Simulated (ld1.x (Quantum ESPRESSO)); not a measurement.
# Pseudopotential generation for Au: PAW, PBE

Task: generate the file, and judge it by its errors in other configurations, its logarithmic derivatives, its ghosts and its cutoff.

The numbers are computed with ld1.x (Quantum ESPRESSO) 7.5 (PBE, scalar-relativistic, spin-unpolarised reference atom).

### Step 1. The design

The settings as typed:

```json
{"element": "gold (Au, Z = 79)", "type": "PAW", "frozen core": "[Kr] 4d10 4f14", "valence charge": "19", "reference configuration": "5s2 5p6 5d10 6s1 6p0", "partial waves": "5s (bound): rcut 1.20, rcutus 1.50 bohr; 6s (bound): rcut 1.20, rcutus 1.50 bohr; 5p (bound): rcut 1.50, rcutus 1.80 bohr; 6p (bound, empty): rcut 1.50, rcutus 1.80 bohr; 5d (bound): rcut 1.90, rcutus 2.40 bohr; 5d channel at 0.1 Ry: rcut 1.90, rcutus 2.40 bohr; 5f channel at 0.15 Ry: rcut 1.80, rcutus 2.15 bohr", "local potential": "all-electron potential smoothed inside 1.80 bohr (lloc = -1)", "core correction": "Bessel-smoothed model core, default radius (core density twice the valence density)", "augmentation charge": "BG, radius 0.90 bohr"}
```

The outer shells as boxes (Hund's rule for the drawing; the calculation is spin-unpolarised):

```
[Kr] core
4d [↑↓][↑↓][↑↓][↑↓][↑↓]
4f [↑↓][↑↓][↑↓][↑↓][↑↓][↑↓][↑↓]
5s [↑↓]
5p [↑↓][↑↓][↑↓]
5d [↑↓][↑↓][↑↓][↑↓][↑↓]
6s [↑ ]
6p [  ][  ][  ]
```

An earlier all-electron run gives the scale for the radii.

All-electron outer shells of the reference configuration (PBE, scalar-relativistic, ld1.x):

| shell | level (eV) | outermost node (bohr) | outermost maximum (bohr) |
| --- | --- | --- | --- |
| 4d | -325.90 | 0.20 | 0.41 |
| 5s | -108.37 | 0.48 | 0.84 |
| 4f | -81.12 | – | 0.37 |
| 5p | -59.78 | 0.52 | 0.96 |
| 5d | -6.88 | 0.56 | 1.21 |
| 6s | -5.76 | 1.11 | 2.32 |
| 6p | -0.77 | 1.32 | 3.64 |

### Step 2. Generation

Au.in reads:

```
 &input
   title='Au', zed=79., rel=1, dft='PBE', iswitch=3,
   config='[Xe] 4f14 5d10 5f-2 6s1 6p0',
   nld=4, rlderiv=2.60, eminld=-10.0, emaxld=5.0, deld=0.04
 /
 &inputp
   pseudotype=3, lpaw=.true., tm=.true., lloc=-1, rcloc=1.80,
   nlcc=.true., new_core_ps=.true.,
   which_augfun='BG', rmatch_augfun=0.90,
   file_pseudopw='Au.UPF', file_wfcaegen='ae.wfc', file_wfcncgen='nc.wfc', file_beta='beta', file_chi='chi', file_wfcusgen='us.wfc'
 /
7
5S  1  0   2.00   0.00  1.20  1.50  0.0
6S  2  0   1.00   0.00  1.20  1.50  0.0
5P  2  1   6.00   0.00  1.50  1.80  0.0
6P  3  1   0.00   0.00  1.50  1.80  0.0
5D  3  2  10.00   0.00  1.90  2.40  0.0
5D  3  2   0.00   0.10  1.90  2.40  0.0
5F  4  3  -2.00   0.15  1.80  2.15  0.0
 &test
   configts(1)='5s2 5p6 5d10 6s1 6p0'
 /
```

The run is started by

```
$ ld1.x < Au.in > Au.out
```

The output, Au.out (without the banner and most projector matrices):

```text
     Program LD1 v.7.5

     !!!!!!!!!!!!!!!!!!! WARNING !!!!!!!!!!!!!!!!!!!!!!!
     Message from routine ld1_readin:
     US requires at least two energies per channel 5F
     !!!!!!!!!!!!!!!!!!!!!!!!!!!!!!!!!!!!!!!!!!!!!!!!!!!
     --------------------------- All-electron run ----------------------------

     Au
     scalar relativistic calculation

     atomic number is 79.00
     dft =PBE   lsd =0 sic =0 latt =0  beta=0.20 tr2=1.0E-14
     Exchange-correlation= PBE
                           (   1   4   3   4   0   0   0)
     mesh =1279 r(mesh) = 100.03820 a.u. xmin = -7.00 dx = 0.01250
     1 Ry =  13.60569312 eV, c = 137.03599908

     n l     nl                  e(Ry)          e(Ha)          e(eV)
     1 0     1S 1( 2.00)     -5937.8510     -2968.9255    -80788.5789
     2 0     2S 1( 2.00)     -1047.6448      -523.8224    -14253.9334
     2 1     2P 1( 6.00)      -905.5357      -452.7678    -12320.4405
     3 0     3S 1( 2.00)      -247.2699      -123.6349     -3364.2783
     3 1     3P 1( 6.00)      -206.0597      -103.0298     -2803.5848
     4 0     4S 1( 2.00)       -53.6700       -26.8350      -730.2170
     4 1     4P 1( 6.00)       -40.1602       -20.0801      -546.4072
     3 2     3D 1(10.00)      -162.0868       -81.0434     -2205.3027
     5 0     5S 1( 2.00)        -7.9649        -3.9825      -108.3683
     5 1     5P 1( 6.00)        -4.3939        -2.1969       -59.7817
     4 2     4D 1(10.00)       -23.9531       -11.9765      -325.8979
     4 3     4F 1(14.00)        -5.9624        -2.9812       -81.1221
     5 2     5D 1(10.00)        -0.5054        -0.2527        -6.8769
     6 0     6S 1( 1.00)        -0.4235        -0.2117        -5.7619
     6 1     6P 1( 0.00)        -0.0566        -0.0283        -0.7702

     final scf error:  3.7E-15 reached in  36 iterations

     Etot =  -38023.750736 Ry,  -19011.875368 Ha, -517339.483893 eV

     Ekin =   42555.914499 Ry,   21277.957249 Ha,  579002.713236 eV
     Encl =  -94627.523971 Ry,  -47313.761986 Ha,-1287473.052139 eV
     Eh   =   14772.435361 Ry,    7386.217681 Ha,  200989.222207 eV
     Exc  =    -724.576625 Ry,    -362.288312 Ha,   -9858.367198 eV

     normalization and overlap integrals

     s(1S/1S) =  1.000000  <r> =   0.0169  <r2> =    0.0004  r(max) =   0.0104
     s(2S/2S) =  1.000000  <r> =   0.0711  <r2> =    0.0060  r(max) =   0.0604
     s(2P/2P) =  1.000000  <r> =   0.0642  <r2> =    0.0050  r(max) =   0.0501
     s(3S/3S) =  1.000000  <r> =   0.1838  <r2> =    0.0386  r(max) =   0.1704
     s(3P/3P) =  1.000000  <r> =   0.1851  <r2> =    0.0397  r(max) =   0.1683
     s(4S/4S) =  1.000000  <r> =   0.4070  <r2> =    0.1869  r(max) =   0.3841
     s(4P/4P) =  1.000000  <r> =   0.4335  <r2> =    0.2136  r(max) =   0.4038
     s(3D/3D) =  1.000000  <r> =   0.1677  <r2> =    0.0329  r(max) =   0.1378
     s(5S/5S) =  1.000000  <r> =   0.9270  <r2> =    0.9644  r(max) =   0.8441
     s(5P/5P) =  1.000000  <r> =   1.0731  <r2> =    1.3040  r(max) =   0.9565
     s(4D/4D) =  1.000000  <r> =   0.4584  <r2> =    0.2428  r(max) =   0.4088
     s(4F/4F) =  1.000000  <r> =   0.4987  <r2> =    0.3015  r(max) =   0.3746
     s(5D/5D) =  1.000000  <r> =   1.6193  <r2> =    3.1846  r(max) =   1.2129
     s(6S/6S) =  1.000000  <r> =   2.8675  <r2> =    9.5123  r(max) =   2.3234
     s(6P/6P) =  1.000000  <r> =   5.0740  <r2> =   31.4105  r(max) =   3.6439

     ------------------------ End of All-electron run ------------------------

     --------------------- Generating PAW atomic setup --------------------

      Generating local potential from pseudized AE potential:
      Matching radius rcloc =   1.8000

      Local pseudo, rcloc= 1.787 Estimated cut-off energy=     8.01 Ry

      Computing core charge for nlcc:

       r > 0.74 : true rho core
      Core charge pseudized with two Bessel functions
      Integrated core pseudo-charge :  32.00
      Wfc-us  5S rcutus= 1.500  Estimated cut-off energy=    24.80 Ry
      Wfc-us  6S rcutus= 1.500  Estimated cut-off energy=    49.70 Ry
      Wfc-us  5P rcutus= 1.787  Estimated cut-off energy=    27.18 Ry
      Wfc-us  6P rcutus= 1.787  Estimated cut-off energy=    50.31 Ry
      Wfc-us  5D rcutus= 2.412  Estimated cut-off energy=    20.37 Ry
      Wfc-us  5D rcutus= 2.412  Estimated cut-off energy=    30.83 Ry
      Wfc-us  5F rcutus= 2.129  Estimated cut-off energy=    30.96 Ry

     Required augmentation: BG   radius:    0.900000
     Message from routine us2paw:
     WARNING: using Bloechl style augmentation functions is not a good idea, as analytical overlap are not implemented in pwscf: use BESSEL or GAUSS instead.
     Message from routine us2paw:
     WARNING: using Bloechl style augmentation functions is not a good idea, as analytical overlap are not implemented in pwscf: use BESSEL or GAUSS instead.
     Message from routine us2paw:
     WARNING: using Bloechl style augmentation functions is not a good idea, as analytical overlap are not implemented in pwscf: use BESSEL or GAUSS instead.
     Message from routine us2paw:
     WARNING: using Bloechl style augmentation functions is not a good idea, as analytical overlap are not implemented in pwscf: use BESSEL or GAUSS instead.
     [... 1 repeated line left out ...]
     WARNING: using Bloechl style augmentation functions is not a good idea, as analytical overlap are not implemented in pwscf: use BESSEL or GAUSS instead.
     [... 1 repeated line left out ...]
     WARNING: using Bloechl style augmentation functions is not a good idea, as analytical overlap are not implemented in pwscf: use BESSEL or GAUSS instead.
     [... 1 repeated line left out ...]
     WARNING: using Bloechl style augmentation functions is not a good idea, as analytical overlap are not implemented in pwscf: use BESSEL or GAUSS instead.
     [... 1 repeated line left out ...]
     WARNING: using Bloechl style augmentation functions is not a good idea, as analytical overlap are not implemented in pwscf: use BESSEL or GAUSS instead.
     [... 1 repeated line left out ...]
     WARNING: using Bloechl style augmentation functions is not a good idea, as analytical overlap are not implemented in pwscf: use BESSEL or GAUSS instead.
     [... 1 repeated line left out ...]
     WARNING: using Bloechl style augmentation functions is not a good idea, as analytical overlap are not implemented in pwscf: use BESSEL or GAUSS instead.
     [... 1 repeated line left out ...]
     WARNING: using Bloechl style augmentation functions is not a good idea, as analytical overlap are not implemented in pwscf: use BESSEL or GAUSS instead.
     [... 1 repeated line left out ...]
     WARNING: using Bloechl style augmentation functions is not a good idea, as analytical overlap are not implemented in pwscf: use BESSEL or GAUSS instead.
     [... 1 repeated line left out ...]
     WARNING: using Bloechl style augmentation functions is not a good idea, as analytical overlap are not implemented in pwscf: use BESSEL or GAUSS instead.
     [... 1 repeated line left out ...]
     WARNING: using Bloechl style augmentation functions is not a good idea, as analytical overlap are not implemented in pwscf: use BESSEL or GAUSS instead.
     [... 1 repeated line left out ...]
     WARNING: using Bloechl style augmentation functions is not a good idea, as analytical overlap are not implemented in pwscf: use BESSEL or GAUSS instead.
     [... 1 repeated line left out ...]
     WARNING: using Bloechl style augmentation functions is not a good idea, as analytical overlap are not implemented in pwscf: use BESSEL or GAUSS instead.
     [... 1 repeated line left out ...]
     WARNING: using Bloechl style augmentation functions is not a good idea, as analytical overlap are not implemented in pwscf: use BESSEL or GAUSS instead.
     [... 1 repeated line left out ...]
     WARNING: using Bloechl style augmentation functions is not a good idea, as analytical overlap are not implemented in pwscf: use BESSEL or GAUSS instead.
     [... 1 repeated line left out ...]
     WARNING: using Bloechl style augmentation functions is not a good idea, as analytical overlap are not implemented in pwscf: use BESSEL or GAUSS instead.
     [... 1 repeated line left out ...]
     WARNING: using Bloechl style augmentation functions is not a good idea, as analytical overlap are not implemented in pwscf: use BESSEL or GAUSS instead.
     [... 1 repeated line left out ...]
     WARNING: using Bloechl style augmentation functions is not a good idea, as analytical overlap are not implemented in pwscf: use BESSEL or GAUSS instead.
     [... 1 repeated line left out ...]
     WARNING: using Bloechl style augmentation functions is not a good idea, as analytical overlap are not implemented in pwscf: use BESSEL or GAUSS instead.
     [... 1 repeated line left out ...]
     WARNING: using Bloechl style augmentation functions is not a good idea, as analytical overlap are not implemented in pwscf: use BESSEL or GAUSS instead.
     [... 1 repeated line left out ...]
     WARNING: using Bloechl style augmentation functions is not a good idea, as analytical overlap are not implemented in pwscf: use BESSEL or GAUSS instead.
     [... 1 repeated line left out ...]
     WARNING: using Bloechl style augmentation functions is not a good idea, as analytical overlap are not implemented in pwscf: use BESSEL or GAUSS instead.
     [... 1 repeated line left out ...]
     WARNING: using Bloechl style augmentation functions is not a good idea, as analytical overlap are not implemented in pwscf: use BESSEL or GAUSS instead.
     [... 1 repeated line left out ...]
     WARNING: using Bloechl style augmentation functions is not a good idea, as analytical overlap are not implemented in pwscf: use BESSEL or GAUSS instead.
     [... 1 repeated line left out ...]
     WARNING: using Bloechl style augmentation functions is not a good idea, as analytical overlap are not implemented in pwscf: use BESSEL or GAUSS instead.
     Gaussians generated with zeta:    39.935378

     Estimated PAW energy = -962.441715 Ryd

     The PAW screened D coefficients
     6.06482     3.30655     0.00000     0.00000     0.00000     0.00000
     0.00000
     3.30655     1.24698     0.00000     0.00000     0.00000     0.00000
     0.00000
     0.00000     0.00000    -1.60348     0.43130     0.00000     0.00000
     0.00000
     0.00000     0.00000     0.43130     0.00689     0.00000     0.00000
     0.00000
     0.00000     0.00000     0.00000     0.00000    -0.56426    -0.24661
     0.00000
     0.00000     0.00000     0.00000     0.00000    -0.24661    -0.15289
     0.00000
     0.00000     0.00000     0.00000     0.00000     0.00000     0.00000
    -0.00434

     The PAW descreened D coefficients (US)
   -14.22122    -7.78188     0.00000     0.00000     0.00000     0.00000
     0.00000
    -7.78188    -4.21426     0.00000     0.00000     0.00000     0.00000
     0.00000
     0.00000     0.00000     6.58194    -3.97870     0.00000     0.00000
     0.00000
     0.00000     0.00000    -3.97870    -2.89096     0.00000     0.00000
     0.00000
     0.00000     0.00000     0.00000     0.00000    16.33851     8.29738
     0.00000
     0.00000     0.00000     0.00000     0.00000     8.29738     3.86728
     0.00000
     0.00000     0.00000     0.00000     0.00000     0.00000     0.00000
     0.00087

     ------------------- End of pseudopotential generation -------------------

     [... the all-electron block is printed once more ...]


     Computing logarithmic derivative in   2.58396
     Computing logarithmic derivative in   2.58396
     Computing the partial wave expansion
     R is outside the sphere for l=    0 j= 0.00
     R is outside the sphere for l=    0 j= 0.00
     R is outside the sphere for l=    1 j= 0.00
     R is outside the sphere for l=    1 j= 0.00
     R is outside the sphere for l=    2 j= 0.00
     R is outside the sphere for l=    2 j= 0.00
     R is outside the sphere for l=    3 j= 0.00

     ---------------------- Testing the pseudopotential ----------------------

     Au
     scalar relativistic calculation

     atomic number is 79.00   valence charge is 19.00
     dft = SLA  PW   PBX  PBC   lsd =0 sic =0 latt =0  beta=0.20 tr2=1.0E-14
     mesh =1279 r(mesh) = 100.03820 xmin = -7.00 dx = 0.01250

     n l     nl             e AE (Ry)        e PS (Ry)    De AE-PS (Ry)
     1 0     5S   1( 2.00)       -7.96492       -7.96470       -0.00022
     2 1     5P   1( 6.00)       -4.39388       -4.39388        0.00001
     3 2     5D   1(10.00)       -0.50544       -0.50564        0.00020
     2 0     6S   1( 1.00)       -0.42349       -0.42339       -0.00010
     3 1     6P   1( 0.00)       -0.05661       -0.05655       -0.00006

     eps = 1.9E-15  iter = 23

     Etot =  -38023.750736 Ry,  -19011.875368 Ha, -517339.483893 eV
     Etotps =  -962.441706 Ry,    -481.220853 Ha,  -13094.686499 eV

     Ekin =     460.531802 Ry,     230.265901 Ha,    6265.854370 eV
     Encl =    -932.021659 Ry,    -466.010829 Ha,  -12680.800673 eV
     Ehrt =     233.624796 Ry,     116.812398 Ha,    3178.627276 eV
     Ecxc =    -724.576645 Ry,    -362.288322 Ha,   -9858.367473 eV
     (Ecc =    -146.482336 Ry,     -73.241168 Ha,   -1992.993715 eV)

     ---------------------- End of pseudopotential test ----------------------
```

Wall time 1.9 s (1 thread of Neoverse-V1, shared host). (Generation and the later configuration tests together.)

All-electron and pseudo partial waves u(r) = r·R(r), from the program's wave files:

```tsv
r (bohr)	6s AE	6s PS
0.120	-0.1260	-0.2466
0.240	0.0964	-0.4540
0.360	0.1748	-0.5918
0.480	-0.0293	-0.6442
0.600	-0.2260	-0.6127
0.720	-0.3046	-0.5127
0.840	-0.2727	-0.3685
0.960	-0.1708	-0.2054
1.080	-0.0366	-0.0436
1.200	0.1033	0.1047
1.320	0.2337	0.2350
1.440	0.3471	0.3472
1.560	0.4408	0.4408
1.680	0.5150	0.5150
1.800	0.5713	0.5713
1.920	0.6119	0.6119
2.040	0.6390	0.6390
2.160	0.6547	0.6547
2.280	0.6611	0.6611
2.400	0.6598	0.6598
2.520	0.6525	0.6525
2.640	0.6403	0.6403
2.760	0.6243	0.6243
2.880	0.6054	0.6054
3.000	0.5845	0.5845
3.120	0.5620	0.5620
```

### Step 3. Testing the new file in other configurations

Au.test.in reads:

```
 &input
   title='Au', zed=79., rel=1, dft='PBE', iswitch=2,
   config='[Xe] 4f14 5d10 5f-2 6s1 6p0'
 /
 &test
   file_pseudo='Au.UPF', nconf=8,
   configts(1)='5s2 5p6 5d10 6s1 6p0',
   configts(2)='5s2 5p6 5d10 6s0 6p0',
   configts(3)='5s2 5p6 5d9 6s0 6p0',
   configts(4)='5s2 5p6 5d8 6s0 6p0',
   configts(5)='5s2 5p6 5d10 6s0.5 6p0',
   configts(6)='5s2 5p6 5d10 6s0 6p1',
   configts(7)='5s2 5p5 5d10 6s1 6p0',
   configts(8)='5s2 5p6 5d7 6s0 6p0'
 /
```

The run is started by

```
$ ld1.x < Au.test.in > Au.test.out
```

Au.test.out, the pseudopotential blocks:

```text
     ---------------------- Testing the pseudopotential ----------------------

     Au
     scalar relativistic calculation

     atomic number is 79.00   valence charge is 19.00
     dft =SLA  PW   PBX  PBC   lsd =0 sic =0 latt =0  beta=0.20 tr2=1.0E-14
     mesh =1279 r(mesh) = 100.03820 xmin = -7.00 dx = 0.01250

     n l     nl             e AE (Ry)        e PS (Ry)    De AE-PS (Ry)
     1 0     5S   1( 2.00)       -7.96492       -7.96470       -0.00022
     2 1     5P   1( 6.00)       -4.39388       -4.39388        0.00001
     3 2     5D   1(10.00)       -0.50544       -0.50564        0.00020
     2 0     6S   1( 1.00)       -0.42349       -0.42339       -0.00010
     3 1     6P   1( 0.00)       -0.05661       -0.05655       -0.00006

     eps = 1.5E-15  iter = 23

     Etot =  -38023.750736 Ry,  -19011.875368 Ha, -517339.483893 eV
     Etotps =  -962.441706 Ry,    -481.220853 Ha,  -13094.686497 eV

     Ekin =     460.531806 Ry,     230.265903 Ha,    6265.854425 eV
     Encl =    -932.021663 Ry,    -466.010831 Ha,  -12680.800727 eV
     Ehrt =     233.624796 Ry,     116.812398 Ha,    3178.627279 eV
     Ecxc =    -724.576645 Ry,    -362.288322 Ha,   -9858.367474 eV
     (Ecc =    -146.482336 Ry,     -73.241168 Ha,   -1992.993715 eV)

     ---------------------- End of pseudopotential test ----------------------
```

7 tests gave no usable energy difference (5s2 5p6 5d10 6s0 6p0; 5s2 5p6 5d9 6s0 6p0; 5s2 5p6 5d8 6s0 6p0; 5s2 5p6 5d10 6s0.5 6p0; others); the test run stopped with "negative norm?".

### Step 4. Logarithmic derivatives

Taken from the files of the generation run. The phase is arctan(r·u′/u) with u = r·R, unwrapped, with energies in Ry. A pole is an energy at which the radial function vanishes at the test radius. The pseudo phase is shifted by a multiple of π to meet the all-electron one at the reference energy. Levels narrower than the energy grid can be missing from the poles. Left out: s, p, where the overlap operator is not positive , so their phases aren't trusted. The last column is the largest difference on the grid between −1 and +1 Ry.

```tsv
channel	radius (bohr)	reference (Ry)	poles AE	poles PS	window around the reference with phases within 0.05 rad (Ry)	largest difference near zero (rad)
d	2.58	-0.51	-0.15	-0.15, 3.01	below 1.6	0.002
f	2.58	0.15	-5.98, 3.85	3.82	above -6.0	0.000
```

Phases (rad) along the scan:

```tsv
E (Ry)	d AE	d PS	f AE	f PS
-10.00	1.449	1.448	1.455	-1.687
-9.52	1.446	1.445	1.452	-1.690
-9.04	1.442	1.442	1.449	-1.692
-8.56	1.439	1.438	1.446	-1.695
-8.08	1.435	1.434	1.443	-1.698
-7.60	1.431	1.430	1.440	-1.702
-7.12	1.426	1.425	1.436	-1.706
-6.64	1.421	1.420	1.432	-1.710
-6.16	1.415	1.414	1.427	-1.714
-5.68	1.409	1.407	-1.719	-1.719
-5.20	1.401	1.400	-1.724	-1.725
-4.72	1.393	1.391	-1.730	-1.731
-4.24	1.382	1.381	-1.737	-1.738
-3.76	1.370	1.368	-1.745	-1.745
-3.28	1.355	1.353	-1.754	-1.754
-2.80	1.334	1.332	-1.765	-1.765
-2.32	1.306	1.304	-1.778	-1.778
-1.84	1.260	1.259	-1.793	-1.793
-1.36	1.167	1.165	-1.812	-1.812
-0.88	0.775	0.772	-1.837	-1.837
-0.40	-1.335	-1.336	-1.871	-1.871
0.08	-1.663	-1.663	-1.919	-1.919
0.56	-1.777	-1.777	-1.998	-1.998
1.04	-1.872	-1.879	-2.147	-2.148
1.52	-1.999	-2.040	-2.515	-2.519
2.00	-2.232	-2.573	-3.484	-3.501
2.48	-2.795	-4.224	-4.242	-4.254
2.96	-3.729	-4.690	-4.513	-4.520
3.44	-4.225	-4.876	-4.641	-4.647
3.92	-4.430	-5.048	-4.723	-4.728
4.40	-4.535	-5.311	-4.789	-4.794
4.88	-4.601	-5.865	-4.857	-4.861
```

### Step 5. Cutoff and ghost test in a Bessel basis

This step uses the generator's waves and projectors in a separate script. Basis: spherical Bessel functions vanishing at 20 bohr, q² up to the cutoff; potential fixed at the reference.

No cutoffs are read. The overlap operator is not positive in s, p (lowest eigenvalue -2.577), so the test is not defined there. The ghost test is not conclusive.

### Step 6. Results

```
                                                quantity                        value
                                                 cutoffs               not determined
                                            bound ghosts               not determined
                                     configuration tests  no usable energy difference
largest phase difference near zero energy, channels read                    0.002 rad
         lowest eigenvalue of the overlap (Bessel basis)                   -2.577 (p)
```

**Reading.** The overlap operator is not positive definite in s, p, so a plane-wave run would break down once the basis is large enough. The test run broke off, so later configurations gave nothing; no test gave an energy difference. No cutoffs are read. Ghosts could not be judged. Near zero energy the phases of the channels with partial waves that could be evaluated agree within 0.002 rad. These are tests on the free atom; a crystal test is still owed.
